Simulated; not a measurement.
# DyGaH4: one candidate of a structure search, part 2 of 3

Aim: relax a trial structure of DyGaH4 and see where it ends.

DFT PBE, scalar-relativistic, plane waves, PAW; 4f electrons in the core of a trivalent norm-conserving potential. The steps go on from the part before.

### Step 4. Final relaxation

The end of the coarse run is made exact in the group found at a tolerance of 0.06 Å and reduced to its primitive cell.

Contents of input.yaml:

```yaml
crystal:
  lattice:
    - [3.1521632948, 0.0, 0.0]
    - [0.0, 3.1521632948, 0.0]
    - [0.0, 0.0, 6.6245708214]
  atoms:
    - { symbol: Dy, position: [0.5, 0.5, 0.5] }
    - { symbol: Ga, position: [0.5, 0.5, 0.0] }
    - { symbol: H, position: [0.0, 0.0, 0.6608717458] }
    - { symbol: H, position: [0.0, 0.0, 0.3391282542] }
    - { symbol: H, position: [0.0, 0.0, 0.5] }
    - { symbol: H, position: [0.0, 0.0, 0.0] }
basis:
  ecutwfc: 630
kpoints:
  mp_grid: { grid: [12, 12, 6] }
hamiltonian:
  xc: pbe
  pseudopotentials:
    kind: paw
    paw: { Dy: "pseudopotentials/pbe/nc/lanthanide_3plus/Dy.nc.paw" }
scf:
  occupations: { method: gaussian, width: 0.1 }
output:
  forces: true
  stress: true
  eigenvalues: true
  write_density: true
  write_potential: true
  elf: true
  volumetric_format: npy
relax:
  adjacent_minimum: "off"
  f_tol: 0.01
  max_steps: 80
  cell: { stress_tol: 0.05 }
```

Launch:

```bash
dft run input.yaml --threads 1 --pin off --max-ram 2560MiB --backend cpu --events-out ev --progress --plain --runs-dir out
```

What it wrote:

```text
Warning: RAYON_NUM_THREADS=1 ignored (pool sized by the plan → 1); use --threads N
Dy: read from a norm-conserving record beside PAW files; such a site has no one-centre terms, and under a hybrid no exact exchange with its core (scaled_semilocal), whatever hamiltonian.pseudopotentials.frozen_core_exchange says
Engine: dft, x86_64-unknown-linux-gnu
Pseudopotentials: kind: paw
Pseudopotential: Dy, nc, valence charge 11, recommended cutoff 625.861884 eV (normal), <dir>
Pseudopotential: Ga, paw, valence charge 13, recommended cutoff 420 eV (normal), Ga.paw
Pseudopotential: H, paw, valence charge 1, recommended cutoff 420 eV (normal), H.paw
Functional definition: PBE
  parameter kappa = 0.804
  parameter beta = 0.06672455060314922
  exchange = pbe_x(kappa = kappa, mu = beta*pi^2/3)
  correlation = pbe_c(beta = beta)
Crystal: 6 atoms, lattice volume = 65.823 Å³
Basis set: ecut = 630 eV, 2371 PW (Γ), exchange–correlation on 54×54×120 points (8 copies of the dense FFT grid, shifted against one another)
Bands: 20, of which v1, the nominal top of the filled ones, is band 14 counted from 1 (13 counted from 0)
Symmetry: 16 space group operations
Space group: P4/mmm (ITA 123), of the structure as read, at distance tolerance 4.0e-5 Å
k-points: 112 of 864
Non-local potential: Dy, projectors of the file, l = 0: 2, l = 1: 2, l = 2: 2, l = 3: 1
Non-local potential: Ga, projectors of the file, l = 0: 2, l = 1: 2, l = 2: 3, l = 3: 1
Non-local potential: H, projectors of the file, l = 0: 2, l = 1: 1
PAW form: soft (Blöchl's): semilocal exchange-correlation on the pseudo side does not see the compensation charge
PAW one-centre angular grid: Ga, 590 points (default); XC on 64 Gauss nodes
PAW one-centre angular grid: H, 110 points (default); XC on 64 Gauss nodes
Initial density: superposition of atomic densities (chi_scale 0.1, normalization cell, long waves kept (reshape's long-wave potential 0.32 eV rms))
Initial wavefunctions: pseudopotential atomic-orbital guess
Functional: x = pbe(κ = 0.804, μ = 0.2195149727645171), c = pbe(β = 0.06672455060314922)
SCF iter   1: F=—  HF=-5027.979964 eV  |F-HF|=—  |Δ(HF+E_count)|=         —  Δρ=6.20e-2  dr2=9.93e0  ethr=3.10e-3  ⟨swp⟩=6.0  Hψ=12310  notcnv=0
preconditioner: auto → Kerker (q_TF=auto, 2.366 Å⁻¹)  [metal: Δε(μ)=0.012 eV  Ē_g=10.265 eV  σ=0.100 eV  W_gap=0.07  n_scr=16 (ndim 8)  ℏωp=20.5 eV  f_vac=0.000  D(μ)=1.86/eV (n_scr^D=16)]
SCF iter   2: F=—  HF=-5026.608639 eV  |F-HF|=—  |Δ(HF+E_count)|=    1.37e0  Δρ=3.44e-2  dr2=4.04e0  ethr=3.10e-3  ⟨swp⟩=3.0  Hψ=5101  notcnv=0  defer=137
SCF iter   3: F=—  HF=-5026.020756 eV  |F-HF|=—  |Δ(HF+E_count)|=   5.88e-1  Δρ=2.26e-2  dr2=3.56e-1  ethr=3.10e-3  ⟨swp⟩=3.4  Hψ=5238  notcnv=0  defer=148
SCF iter   4: F=—  HF=-5025.749068 eV  |F-HF|=—  |Δ(HF+E_count)|=   2.72e-1  Δρ=6.46e-3  dr2=2.57e-2  ethr=1.27e-3  ⟨swp⟩=3.1  Hψ=5045  notcnv=0  defer=146
SCF iter   5: F=—  HF=-5025.752045 eV  |F-HF|=—  |Δ(HF+E_count)|=   2.98e-3  Δρ=2.77e-3  dr2=2.84e-2  ethr=9.17e-5  ⟨swp⟩=2.7  Hψ=3736  notcnv=0  defer=146
SCF iter   6: F=—  HF=-5025.748879 eV  |F-HF|=—  |Δ(HF+E_count)|=   3.17e-3  Δρ=1.47e-3  dr2=8.36e-3  ethr=9.17e-5  ⟨swp⟩=1.6  Hψ=2432  notcnv=0  defer=145
SCF iter   7: F=—  HF=-5025.747721 eV  |F-HF|=—  |Δ(HF+E_count)|=   1.16e-3  Δρ=3.84e-4  dr2=5.49e-4  ethr=2.99e-5  ⟨swp⟩=2.0  Hψ=2739  notcnv=0  defer=145
SCF iter   8: F=—  HF=-5025.747640 eV  |F-HF|=—  |Δ(HF+E_count)|=   8.12e-5  Δρ=6.87e-5  dr2=1.56e-5  ethr=1.96e-6  ⟨swp⟩=2.1  Hψ=3181  notcnv=0  defer=145
SCF iter   9: F=—  HF=-5025.747639 eV  |F-HF|=—  |Δ(HF+E_count)|=   3.81e-7  Δρ=9.78e-6  dr2=1.09e-7  ethr=3.57e-10  ⟨swp⟩=19.2  Hψ=24616  notcnv=0
SCF iter  10: F=-5025.747639 eV  HF=-5025.747639 eV  |F-HF|=5.64e-10  |Δ(HF+E_count)|=  5.88e-10  Δρ=1.94e-6  dr2=3.11e-9  ethr=3.57e-10  ⟨swp⟩=10.4  Hψ=14344  notcnv=0
SCF 1 converged in 10 iterations: F = -5025.747639 eV  dr2 = 3.11e-9
relax step   1: F+E_penalty+E_count = -5025.74763931 eV  Δ(F+E_penalty+E_count) = +0.000e0 eV  max|allowed force component| = 6.185e-2 eV/Å  Δτ_max = 0.0000 Å  P = +0.182 GPa  Ω = 65.823 Å³  (10 SCF iters, dr2 threshold 1.00e-7 eV, accepted)
Crystal: 6 atoms, lattice volume = 65.827 Å³
Basis set: ecut = 630 eV, 2387 PW (Γ), exchange–correlation on 54×54×120 points (8 copies of the dense FFT grid, shifted against one another)
Initial density: handed on by an earlier stage of this run
Initial wavefunctions: those handed on with the density
iter 1 solved again at ethr=8.88e-6 eV; its pass at ethr=3.10e-3 eV (dr2=2.49e-3 eV) is discarded
SCF iter   1: F=—  HF=-5025.748100 eV  |F-HF|=—  |Δ(HF+E_count)|=         —  Δρ=1.46e-3  dr2=2.51e-3  ethr=8.88e-6  ⟨swp⟩=2.7  Hψ=14230  notcnv=0
preconditioner: auto → Kerker (q_TF=auto, 2.366 Å⁻¹)  [metal: Δε(μ)=0.017 eV  Ē_g=12.706 eV  σ=0.100 eV  W_gap=0.10  n_scr=16 (ndim 8)  ℏωp=20.5 eV  f_vac=0.000  D(μ)=1.75/eV (n_scr^D=8)]
SCF iter   2: F=—  HF=-5025.747736 eV  |F-HF|=—  |Δ(HF+E_count)|=   3.65e-4  Δρ=8.16e-4  dr2=8.35e-4  ethr=8.88e-6  ⟨swp⟩=1.2  Hψ=2265  notcnv=0
SCF iter   3: F=—  HF=-5025.747554 eV  |F-HF|=—  |Δ(HF+E_count)|=   1.82e-4  Δρ=1.23e-4  dr2=6.05e-6  ethr=2.98e-6  ⟨swp⟩=2.0  Hψ=2873  notcnv=0
SCF iter   4: F=—  HF=-5025.747558 eV  |F-HF|=—  |Δ(HF+E_count)|=   4.60e-6  Δρ=4.28e-5  dr2=1.24e-6  ethr=2.16e-8  ⟨swp⟩=2.8  Hψ=4428  notcnv=0
SCF iter   5: F=—  HF=-5025.747558 eV  |F-HF|=—  |Δ(HF+E_count)|=   5.73e-7  Δρ=1.98e-5  dr2=3.81e-7  ethr=4.42e-9  ⟨swp⟩=2.1  Hψ=3408  notcnv=0
SCF iter   6: F=-5025.747558 eV  HF=-5025.747558 eV  |F-HF|=1.01e-8  |Δ(HF+E_count)|=   1.04e-7  Δρ=5.89e-6  dr2=2.90e-8  ethr=8.54e-10  ⟨swp⟩=14.6  Hψ=19488  notcnv=0
SCF 2 converged in 6 iterations: F = -5025.747558 eV  dr2 = 2.90e-8
relax step   2: F+E_penalty+E_count = -5025.74755763 eV  Δ(F+E_penalty+E_count) = +8.167e-5 eV  max|allowed force component| = 5.621e-2 eV/Å  Δτ_max = 0.0198 Å  P = -0.328 GPa  Ω = 65.827 Å³  energy of the carried Pulay correction = -1.579e-6 eV  (6 SCF iters, dr2 threshold 2.39e-7 eV, rejected (line search))
Crystal: 6 atoms, lattice volume = 65.754 Å³
iter 1 solved again at ethr=3.27e-6 eV; its pass at ethr=3.10e-3 eV (dr2=9.17e-4 eV) is discarded
SCF iter   1: F=—  HF=-5025.748778 eV  |F-HF|=—  |Δ(HF+E_count)|=         —  Δρ=8.36e-4  dr2=1.07e-3  ethr=3.27e-6  ⟨swp⟩=3.0  Hψ=13622  notcnv=0
preconditioner: auto → Kerker (q_TF=auto, 2.366 Å⁻¹)  [metal: Δε(μ)=0.012 eV  Ē_g=12.711 eV  σ=0.100 eV  W_gap=0.07  n_scr=16 (ndim 8)  ℏωp=20.5 eV  f_vac=0.000  D(μ)=1.90/eV (n_scr^D=16)]
SCF iter   2: F=—  HF=-5025.748631 eV  |F-HF|=—  |Δ(HF+E_count)|=   1.48e-4  Δρ=4.55e-4  dr2=3.31e-4  ethr=3.27e-6  ⟨swp⟩=1.3  Hψ=2329  notcnv=0
SCF iter   3: F=—  HF=-5025.748560 eV  |F-HF|=—  |Δ(HF+E_count)|=   7.06e-5  Δρ=7.20e-5  dr2=2.04e-6  ethr=1.18e-6  ⟨swp⟩=2.0  Hψ=3031  notcnv=0
SCF iter   4: F=—  HF=-5025.748559 eV  |F-HF|=—  |Δ(HF+E_count)|=   1.10e-6  Δρ=4.01e-5  dr2=8.11e-7  ethr=7.29e-9  ⟨swp⟩=3.0  Hψ=4791  notcnv=0
SCF iter   5: F=—  HF=-5025.748558 eV  |F-HF|=—  |Δ(HF+E_count)|=   4.24e-7  Δρ=1.14e-5  dr2=1.32e-7  ethr=2.90e-9  ⟨swp⟩=2.1  Hψ=3298  notcnv=0
SCF iter   6: F=—  HF=-5025.748558 eV  |F-HF|=—  |Δ(HF+E_count)|=   7.62e-9  Δρ=3.33e-6  dr2=1.13e-8  ethr=4.70e-10  ⟨swp⟩=2.9  Hψ=4023  notcnv=0
SCF iter   7: F=—  HF=-5025.748558 eV  |F-HF|=—  |Δ(HF+E_count)|=  2.51e-10  Δρ=7.89e-7  dr2=6.34e-10  ethr=4.03e-11  ⟨swp⟩=2.3  Hψ=3394  notcnv=0
SCF iter   8: F=-5025.748558 eV  HF=-5025.748558 eV  |F-HF|=3.64e-12  |Δ(HF+E_count)|=  5.09e-11  Δρ=1.65e-7  dr2=1.69e-11  ethr=1.00e-12  ⟨swp⟩=11.3  Hψ=15287  notcnv=0
SCF 3 converged in 8 iterations: F = -5025.748558 eV  dr2 = 1.69e-11
relax step   3: F+E_penalty+E_count = -5025.74855837 eV  Δ(F+E_penalty+E_count) = -9.191e-4 eV  max|allowed force component| = 3.425e-3 eV/Å  Δτ_max = 0.0098 Å  P = -0.009 GPa  Ω = 65.754 Å³  energy of the carried Pulay correction = +2.315e-5 eV  (8 SCF iters, accepted)
Initial wavefunctions: pseudopotential atomic-orbital guess (no wavefunctions were taken with the density)
iter 1 solved again at ethr=4.32e-8 eV; its pass at ethr=3.10e-3 eV (dr2=1.21e-5 eV) is discarded
SCF iter   1: F=—  HF=-5025.748542 eV  |F-HF|=—  |Δ(HF+E_count)|=         —  Δρ=8.23e-6  dr2=3.00e-9  ethr=4.32e-8  ⟨swp⟩=5.3  Hψ=20323  notcnv=0
preconditioner: auto → Kerker (q_TF=auto, 2.366 Å⁻¹)  [metal: Δε(μ)=0.008 eV  Ē_g=12.718 eV  σ=0.100 eV  W_gap=0.05  n_scr=16 (ndim 8)  ℏωp=20.5 eV  f_vac=0.000  D(μ)=1.89/eV (n_scr^D=16)]
SCF iter   2: F=—  HF=-5025.748542 eV  |F-HF|=—  |Δ(HF+E_count)|=   3.61e-7  Δρ=4.29e-6  dr2=8.20e-10  ethr=1.07e-11  ⟨swp⟩=4.4  Hψ=6165  notcnv=0
SCF iter   3: F=-5025.748542 eV  HF=-5025.748542 eV  |F-HF|=2.18e-11  |Δ(HF+E_count)|=   8.42e-9  Δρ=2.50e-7  dr2=2.01e-11  ethr=1.00e-12  ⟨swp⟩=10.6  Hψ=17446  notcnv=0
SCF 4 converged in 3 iterations: F = -5025.748542 eV  dr2 = 2.01e-11
relax step   4: F+E_penalty+E_count = -5025.74854173 eV  Δ(F+E_penalty+E_count) = +1.664e-5 eV  max|allowed force component| = 3.429e-3 eV/Å  Δτ_max = 0.0000 Å  P = -0.010 GPa  Ω = 65.754 Å³  stress off target by 5.38e-2 GPa  SCF on the basis re-selected at this cell (its energy is not comparable with the rows above)  (3 SCF iters)
basis re-selected at this cell: Δ(F+E_penalty+E_count) = +1.664e-5 eV, ΔP = -0.001 GPa vs the last step (what re-selecting the basis moved, of the pressure what is left beyond the Pulay correction that the steps carried, after the strain that the cell walked since its last selection, with what the two solves' SCF thresholds leave and, on support functions, any second-order correction that the steps lacked; it is no measure of the basis error at this ecutwfc). This SCF's stress stands 5.38e-2 GPa from its target on what of the cell is left free (relax.cell.stress_tol is 5.00e-2 GPa) and its largest allowed force component is 3.43e-3 eV/Å (relax.f_tol is 1.00e-2 eV/Å): not within both, so this SCF does not close the relaxation
Crystal: 6 atoms, lattice volume = 65.695 Å³
iter 1 solved again at ethr=3.04e-8 eV; its pass at ethr=3.10e-3 eV (dr2=8.51e-6 eV) is discarded
SCF iter   1: F=—  HF=-5025.748579 eV  |F-HF|=—  |Δ(HF+E_count)|=         —  Δρ=8.21e-5  dr2=8.06e-6  ethr=3.04e-8  ⟨swp⟩=3.0  Hψ=13473  notcnv=0
preconditioner: auto → Kerker (q_TF=auto, 2.367 Å⁻¹)  [metal: Δε(μ)=0.008 eV  Ē_g=12.717 eV  σ=0.100 eV  W_gap=0.05  n_scr=16 (ndim 8)  ℏωp=20.5 eV  f_vac=0.000  D(μ)=1.87/eV (n_scr^D=16)]
SCF iter   2: F=—  HF=-5025.748579 eV  |F-HF|=—  |Δ(HF+E_count)|=   7.09e-8  Δρ=4.88e-5  dr2=3.18e-6  ethr=2.88e-8  ⟨swp⟩=1.1  Hψ=2261  notcnv=0
SCF iter   3: F=—  HF=-5025.748577 eV  |F-HF|=—  |Δ(HF+E_count)|=   2.78e-6  Δρ=2.20e-5  dr2=4.11e-7  ethr=1.14e-8  ⟨swp⟩=2.1  Hψ=3334  notcnv=0
SCF iter   4: F=—  HF=-5025.748576 eV  |F-HF|=—  |Δ(HF+E_count)|=   3.16e-7  Δρ=7.12e-6  dr2=2.98e-8  ethr=1.47e-9  ⟨swp⟩=2.3  Hψ=3529  notcnv=0
SCF iter   5: F=-5025.748576 eV  HF=-5025.748576 eV  |F-HF|=1.08e-9  |Δ(HF+E_count)|=   4.36e-9  Δρ=1.75e-6  dr2=1.82e-9  ethr=2.59e-11  ⟨swp⟩=12.7  Hψ=17084  notcnv=0
SCF 5 converged in 5 iterations: F = -5025.748576 eV  dr2 = 1.82e-9
relax step   5: F+E_penalty+E_count = -5025.74857622 eV  Δ(F+E_penalty+E_count) = -3.449e-5 eV  max|allowed force component| = 3.273e-4 eV/Å  Δτ_max = 0.0013 Å  P = +0.001 GPa  Ω = 65.695 Å³  energy of the carried Pulay correction = +1.967e-5 eV  (5 SCF iters, dr2 threshold 7.25e-9 eV, accepted)
Basis set: ecut = 630 eV, 2371 PW (Γ), exchange–correlation on 54×54×108 points (8 copies of the dense FFT grid, shifted against one another)
iter 1 solved again at ethr=4.20e-8 eV; its pass at ethr=3.10e-3 eV (dr2=1.18e-5 eV) is discarded
SCF iter   1: F=—  HF=-5025.748554 eV  |F-HF|=—  |Δ(HF+E_count)|=         —  Δρ=3.14e-6  dr2=2.30e-9  ethr=4.20e-8  ⟨swp⟩=5.3  Hψ=20258  notcnv=0
preconditioner: auto → Kerker (q_TF=auto, 2.367 Å⁻¹)  [metal: Δε(μ)=0.008 eV  Ē_g=12.719 eV  σ=0.100 eV  W_gap=0.05  n_scr=16 (ndim 8)  ℏωp=20.5 eV  f_vac=0.000  D(μ)=1.87/eV (n_scr^D=16)]
SCF iter   2: F=—  HF=-5025.748554 eV  |F-HF|=—  |Δ(HF+E_count)|=   3.74e-7  Δρ=1.51e-6  dr2=9.52e-10  ethr=8.21e-12  ⟨swp⟩=4.6  Hψ=6132  notcnv=0
SCF iter   3: F=—  HF=-5025.748554 eV  |F-HF|=—  |Δ(HF+E_count)|=  3.48e-10  Δρ=8.28e-7  dr2=3.98e-10  ethr=3.40e-12  ⟨swp⟩=2.0  Hψ=3321  notcnv=0
SCF iter   4: F=-5025.748554 eV  HF=-5025.748554 eV  |F-HF|=1.00e-11  |Δ(HF+E_count)|=  1.61e-10  Δρ=2.18e-7  dr2=2.66e-11  ethr=1.00e-12  ⟨swp⟩=9.8  Hψ=16424  notcnv=0
SCF 6 converged in 4 iterations: F = -5025.748554 eV  dr2 = 2.66e-11
relax step   6: F+E_penalty+E_count = -5025.74855431 eV  Δ(F+E_penalty+E_count) = +2.191e-5 eV  max|allowed force component| = 3.251e-4 eV/Å  Δτ_max = 0.0000 Å  P = +0.001 GPa  Ω = 65.695 Å³  stress off target by 2.45e-3 GPa  SCF on the basis re-selected at this cell (its energy is not comparable with the rows above)  (4 SCF iters)
basis re-selected at this cell: Δ(F+E_penalty+E_count) = +2.191e-5 eV, ΔP = -0.000 GPa vs the last step (what re-selecting the basis moved, of the pressure what is left beyond the Pulay correction that the steps carried, after the strain that the cell walked since its last selection, with what the two solves' SCF thresholds leave and, on support functions, any second-order correction that the steps lacked; it is no measure of the basis error at this ecutwfc). The dense FFT grid was sized anew with the basis: this SCF ran on 27×27×54 points, the steps before it on 27×27×60, so part of this shift can come from that change (see relax.cell in the input reference). This SCF's stress stands 2.45e-3 GPa from its target on what of the cell is left free (relax.cell.stress_tol is 5.00e-2 GPa) and its largest allowed force component is 3.25e-4 eV/Å (relax.f_tol is 1.00e-2 eV/Å): within both
SCF converged after 4 iterations
Free energy (F): -5025.748554 eV
Harris-Foulkes:  -5025.748554 eV  (|F-HF|=1.00e-11)
Internal energy: -5025.739198 eV  (E = F + TS)
E sigma→0 (E₀):  -5025.743876 eV
Entropy (-TS):   -0.009357 eV (-1.559 meV/atom)
Fermi energy:    8.157350 eV
--- Per-component energies (eV) ---
  E_band       = -202.285431
  E_kinetic    = 457.953293
  E_local      = -2683.544353  (includes V_loc(G=0)·N_el)
  E_nonlocal   = 451.619513
  E_hartree    = 1142.869551
  E_xc         = -403.320120
  E_vxc        = -305.959299  (∫ρ·V_xc dr)
  E_paw        = -1987.381229  (= ΣΔE_a)
  E_vpaw       = -408.093822  (= ΣTr[D̂ρ^β])
  E_aug_tail   = -0.000072  (compensation charges beyond the density's cutoff)
  E_ewald      = -2003.935780
  E_smearing   = -0.009357  (= −TS)
  E_closure    = -0.000000  (closes the sum)
  Σ components = -5025.748554   (vs F -5025.748554, Δ=0.00e0)
--- Forces (eV/Å), atoms counted from 1 ---
  atom   1  Dy     0.00000000     0.00000000     0.00000000
  atom   2  Ga     0.00000000     0.00000000     0.00000000
  atom   3  H     -0.00000000     0.00000000    -0.00032513
  atom   4  H     -0.00000000     0.00000000     0.00032513
  atom   5  H     -0.00000000    -0.00000000     0.00000000
  atom   6  H      0.00000000     0.00000000     0.00000000
  max |Σ_I F_I| component: 5.42e-20 eV/Å
--- Stress (GPa, compression-positive) ---
        0.002454       0.000000       0.000000
        0.000000       0.002454       0.000000
        0.000000       0.000000      -0.001799
  P = ⅓ Tr σ = 0.0010 GPa (0.010 kbar)
--- Band table (eV; the first three rows and the last of 112) ---
  k-point 0: bands = ["-39.6028", "-15.4851", "-14.9896", "-14.9896", "-6.5942", "-6.5677", "-6.4592", "-6.4592", "-6.4327", "-3.1395", "-0.4541", "3.2772", "7.1454", "8.3754", "9.7235", "11.7700", "12.2153", "12.2153", "14.0734", "14.1956"]
  k-point 1: bands = ["-39.6028", "-15.4855", "-14.9896", "-14.9896", "-6.5942", "-6.5667", "-6.4592", "-6.4592", "-6.4327", "-3.1102", "-0.5433", "3.5097", "7.1459", "7.4740", "10.4493", "12.1116", "12.1419", "12.1419", "14.0735", "14.3733"]
  k-point 2: bands = ["-39.6028", "-15.4864", "-14.9896", "-14.9896", "-6.5942", "-6.5645", "-6.4591", "-6.4591", "-6.4327", "-3.0476", "-0.7147", "4.1311", "6.2287", "7.1469", "11.0459", "12.0171", "12.0171", "12.9929", "14.0735", "14.7417"]
  k-point 111: bands = ["-39.4379", "-15.9024", "-15.9024", "-15.2157", "-6.5958", "-6.5078", "-6.5078", "-6.4614", "-6.3802", "-2.4943", "4.5471", "5.9494", "7.1516", "7.1618", "7.1618", "9.1702", "9.8760", "9.8760", "12.0536", "12.0536"]
--- Relaxed structure (4 steps of the walk, 3 accepted, 2 SCFs on fresh bases) ---
  F+E_penalty+E_count = -5025.74855431 eV   max|allowed force component| = 3.251e-4 eV/Å   (the final SCF, on the basis selected at the relaxed cell)
  cell:  # Å, volume = 65.6951 Å³
    - [3.156501620101989, 3.876395754724354e-35, 0.0]
    - [3.876395754724354e-35, 3.156501620101989, 0.0]
    - [0.0, 0.0, 6.593572323556992]
  atoms:
    - { symbol: Dy, position: [0.5, 0.5, 0.5] }
    - { symbol: Ga, position: [0.5, 0.5, -4.9099128157092083e-20] }
    - { symbol: H, position: [-5.807556158973442e-36, 0.0, 0.662546705134591] }
    - { symbol: H, position: [-1.153555675412533e-35, 0.0, 0.33745329486540915] }
    - { symbol: H, position: [-3.826622619816747e-35, -6.434446986835036e-86, 0.5] }
    - { symbol: H, position: [1.8297779678957423e-36, 4.77333382929324e-37, -4.9099128157092083e-20] }
```

Wall time 3.5 min (1 thread of Intel Xeon at 2.50GHz (Skylake/Cascade Lake), shared host); peak memory 0.54 GiB.

The steps of the relaxation:

```csv
step,energy from step 1 (eV/cell),largest force component (eV/Å),pressure (GPa),volume (Å³)
1,0.0000,0.0619,0.18,65.82
2,0.0001,0.0562,-0.33,65.83
3,-0.0009,0.0034,-0.01,65.75
4,-0.0009,0.0034,-0.01,65.75
5,-0.0009,0.0003,0.00,65.70
6,-0.0009,0.0003,0.00,65.70
```

Step 1 is the start. Steps 4, 6 each repeat the geometry before them on a plane-wave basis chosen anew, so the energy can jump there without any move. Step 2 was tried and not accepted.

|  | before | after | change |
| --- | --- | --- | --- |
| a (Å) | 3.152 | 3.157 | +0.1 % |
| b (Å) | 3.152 | 3.157 | +0.1 % |
| c (Å) | 6.625 | 6.594 | -0.5 % |
| volume (Å³/atom) | 10.97 | 10.95 | -0.2 % |
| shortest distance (Å) | 1.066 | 1.072 | +0.6 % |
| space group (0.01 Å) | P4/mmm | P4/mmm | same |

Forces and stress were held to the start's 16 operations: a distortion of lower symmetry was not tested.

Density in a lattice plane of the grid's cell (edges 3.16 and 6.59 Å, at 0.500 of the third edge), which holds Dy and Ga.

Ten even steps from ' ' (0.05 e/Å³) to '@' (52.06 e/Å³):
```
          ..--..        
                        
                        
                        
                        
                        
                        
                        
                        
                        
                        
                        
                        
                        
                        
                        
                        
                        
          ..--..        
          ==@@==        
```
Columns run along the first of these edges and rows up along the second, over one cell in 12 and 20 even steps from the bottom left corner. Atoms in the plane (fractional): Dy at (0.50, 0.50), Ga at (0.50, 1.00).

ELF in the same plane.

Ten even steps from ' ' (0.00) to '@' (0.86):
```
..::----::      ::----::
..::------::::::------::
....--==============--..
....::==++******++==::..
....::::--======--::::..
............::..........
::......--******--......
--::::++%%@@@@@@%%++::::
----++@@@@##==##@@@@++--
==--**@@@@--  --@@@@**--
----++@@@@##==##@@@@++--
--::::++%%@@@@@@%%++::::
::......--******--......
............::..........
....::::--======--::::..
....::==++******++==::..
....--==============--..
..::------::::::------::
..::----::      ::----::
::::----....++....----::
```
Columns run along the first of these edges and rows up along the second, over one cell in 12 and 20 even steps from the bottom left corner. Atoms in the plane (fractional): Dy at (0.50, 0.50), Ga at (0.50, 1.00).

Both are smooth fields of the valence electrons: close to the nuclei they are not physical.

Outside the cores ELF peaks at 1.00 at H; 0.58 on the Ga–Dy line, 1.4 Å from Ga.

### Step 5. A further run, with the input changed

Contents of input.yaml:

```yaml
crystal:
  lattice:
    - [3.1565016201, 0.0, 0.0]
    - [0.0, 3.1565016201, 0.0]
    - [0.0, 0.0, 6.5935723236]
  atoms:
    - { symbol: Dy, position: [0.5, 0.5, 0.5] }
    - { symbol: Ga, position: [0.5, 0.5, 0.0] }
    - { symbol: H, position: [0.0, 0.0, 0.6625467051] }
    - { symbol: H, position: [0.0, 0.0, 0.3374532949] }
    - { symbol: H, position: [0.0, 0.0, 0.5] }
    - { symbol: H, position: [0.0, 0.0, 0.0] }
basis:
  ecutwfc: 630
  ecutrho_ratio: 0
kpoints:
  mp_grid: { grid: [12, 12, 6] }
hamiltonian:
  xc: pbe
  pseudopotentials:
    kind: paw
    paw: { Dy: "pseudopotentials/pbe/nc/lanthanide_3plus/Dy.nc.paw" }
scf:
  occupations: { method: gaussian, width: 0.1 }
  max_iter: 75
output:
  forces: true
  eigenvalues: true
  stress: true
```

Launch:

```bash
dft run input.yaml --threads 1 --pin off --max-ram 2560MiB --backend cpu --events-out ev --progress --plain --runs-dir out
```

What it wrote:

```text
Error: invalid value for `basis.ecutrho_ratio`: must be in [1, 1024]; got 0
```

Run time: 0.2 s. Hardware: 1 thread of Intel Xeon at 2.50GHz (Skylake/Cascade Lake), shared host; peak memory 0.076 GiB.

### Step 6. Diagnosis

The run ended at the input check. The line that matters: «invalid value for `basis.ecutrho_ratio`: must be in [1, 1024]; got 0»

In the input, basis.ecutrho_ratio is 0. The program checks this value's range before starting, and it fails the check.

Fix: delete basis.ecutrho_ratio (the default then holds).

[end of part 2 of 3]
